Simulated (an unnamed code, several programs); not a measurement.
CdHgO2, ordered on the zincblende lattice (I-42d) with 8 atoms a cell, relaxed with r2SCAN in the unnamed code (plane waves, PAW): the symmetry is I-42d (No. 122, tetragonal); a = 5.141 Å, c = 10.298 Å in the conventional setting, 17.01 Å³ an atom. Cd is surrounded by 4 O at 2.19 Å; O is surrounded by 2 Cd at 2.19 Å and 2 Hg at 2.27 Å; Hg is surrounded by 4 O at 2.27 Å. The cell was then scaled with its shape and fractional coordinates held, which makes it stiffer than a relaxed compression. The calculation is spin-unpolarised, and the structure need not be a phase that has been made.

```
V (Å³/atom)  E (meV/atom)
     15.992         21.91
     17.013          0.00
     17.523          4.63
     18.034         17.50
```

Task: Pass a cubic E = c₀ + c₁u + c₂u² + c₃u³, with u = V − 17.141 Å³, through these points.

Result: c₀ = 0.30, c₁ = +4.708, c₂ = 18.119, c₃ = -2.0422 (meV and Å³).

Task: Where is the minimum, and what bulk modulus follows?

Result: dE/du = 0 at u = -0.127, so V₀ = 17.01 Å³. B = V₀ d²E/dV² = 17.01 × (2c₂ + 6c₃u) = 17.01 × 37.796 = 643 meV/Å³, and 1 meV/Å³ is 0.16022 GPa: 103 GPa. A third-order Birch-Murnaghan fit to all five points gives 17.01 Å³ and 102 GPa.

Task: Predict the energy and the pressure at the withheld volume, 16.503 Å³.

Result: With u = -0.638: E ≈ 5.20 meV and P = −dE/dV ≈ +3.35 GPa. The run gives 5.14 meV and, from its stress, +3.33 GPa.

Timing: 5 of the runs behind this (r2SCAN single point; inputs of 8 atoms) needed 24 to 25 s of wall time each (median 25 s), on 2 threads of Arm Neoverse V1. Launch command: `dft run input.yaml --threads 2 --pin off --max-ram 3686MiB --backend cpu --events-out ev --progress --plain --runs-dir out`. The hosts were shared, so the times are rough. The unnamed code was a development build.
